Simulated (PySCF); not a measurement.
# C2H3I (vinyl iodide): wB97X/def2-SVP (core potential)

What is the energy change on altering one bond length of C2H3I (vinyl iodide) at wB97X/def2-SVP (core potential)? The job is set up through a Python script.

The results are computed with PySCF 2.14.0.

4 further runs of the same task are left out: 4 set aside as unsound or not needed. Runs told in other sessions of the task aren't counted.

## (1) Starting point

C2H3I: 6 atoms, total charge 0, spin state singlet. As SMILES, `C=CI`. The coordinates come from a GFN2-xTB relaxation.

Bond lengths: C1–C2 1.314 Å, C2–I3 2.108 Å, C1–H4 1.077 Å, C1–H5 1.078 Å, C2–H6 1.077 Å. Angles: C1–C2–I3 123.3°, C1–C2–H6 124.0°, I3–C2–H6 112.7°, C2–C1–H4 122.8°, C2–C1–H5 120.5°, H4–C1–H5 116.7°.

## (2) The energy at wB97X/def2-SVP (core potential)

Contents of mol.xyz:

```xyz
6
C2H3I
C     -0.623630     0.074510    -0.453950
C      0.367050     0.159830     0.405510
I      1.855940    -1.318090     0.606980
H     -0.746580    -0.761190    -1.121300
H     -1.360720     0.858360    -0.517770
H      0.507930     0.986570     1.080530
```

Contents of run.py:

```python
# C=CI
from pyscf import gto, dft

mol = gto.Mole()
mol.atom = 'mol.xyz'
mol.spin = 0
mol.verbose = 3
mol.basis = 'def2-svp'
mol.ecp = {'I': 'def2-svp'}
mol.max_memory = 1860
mol.build()

myscf = dft.RKS(mol, xc='wb97x')
myscf.conv_tol = 1e-10
myscf.grids.level = 5
myscf.kernel()
if not myscf.converged:
    myscf = myscf.newton().run(myscf.mo_coeff, myscf.mo_occ)

energy = myscf.e_tot
print('Final energy', energy)
```

The run is started by

```console
OMP_NUM_THREADS=1 python run.py
```

What it wrote:

```text
converged SCF energy = -375.646289454816
Final energy -375.6462894548157
```

Wall time 17 s (1 thread of Arm Neoverse V1, shared host); peak memory 0.35 GiB.

## (3) The distorted shape at the same level

Contents of geometry.xyz:

```xyz
6

C     -1.814719     1.256824    -0.615123
C     -0.824039     1.342144     0.244337
I      1.855940    -1.318090     0.606980
H     -1.937669     0.421124    -1.282473
H     -2.551809     2.040674    -0.678943
H     -0.683159     2.168884     0.919357
```

Contents of run.py:

```python
from pyscf import gto, dft

mol = gto.Mole()
mol.atom = 'geometry.xyz'
mol.charge = 0
mol.ecp = {'I': 'def2-svp'}
mol.basis = 'def2-svp'
mol.verbose = 4
mol.max_memory = 1860
mol.build()

mf = dft.RKS(mol, xc='wb97x')
mf.conv_tol = 1e-10
mf.grids.level = 5
mf.kernel()
if not mf.converged:
    mf = mf.newton().run(mf.mo_coeff, mf.mo_occ)

etot = mf.e_tot
print('Final energy', etot)
```

The run is started by

```console
OMP_NUM_THREADS=1 python run.py
```

What it wrote:

```text
PySCF version 2.14.0

[... 87 lines left out ...]
converged SCF energy = -375.492333060507
Final energy -375.49233306050746
```

It took 19 s on 1 thread of Arm Neoverse V1, shared host; peak memory 0.35 GiB.

## (4) What came out

At wB97X/def2-SVP (core potential):

```
                                                         quantity          value
                                        first shape: total energy  -375.64629 Eh
                                       first shape: dipole moment         1.27 D
                                         first shape: HOMO energy       -9.22 eV
                                         first shape: LUMO energy        1.64 eV
                                       first shape: HOMO–LUMO gap       10.86 eV
                                    distorted shape: total energy  -375.49233 Eh
                                   distorted shape: dipole moment         5.39 D
                                     distorted shape: HOMO energy       -8.90 eV
                                     distorted shape: LUMO energy       -3.60 eV
                                   distorted shape: HOMO–LUMO gap        5.29 eV
energy change with the C2–I3 bond stretched from 2.108 to 3.794 Å       4.189 eV
```

In words: With the C2–I3 bond stretched from 2.108 to 3.794 Å the energy rises by 4.19 eV (97 kcal/mol). The first shape isn't relaxed at this level, so the change isn't measured from a minimum. A restricted reference can't describe the breaking bond well at this length. Mulliken charges (distorted shape) run from -0.24 on I3 to +0.12 on H4; they depend strongly on the basis.
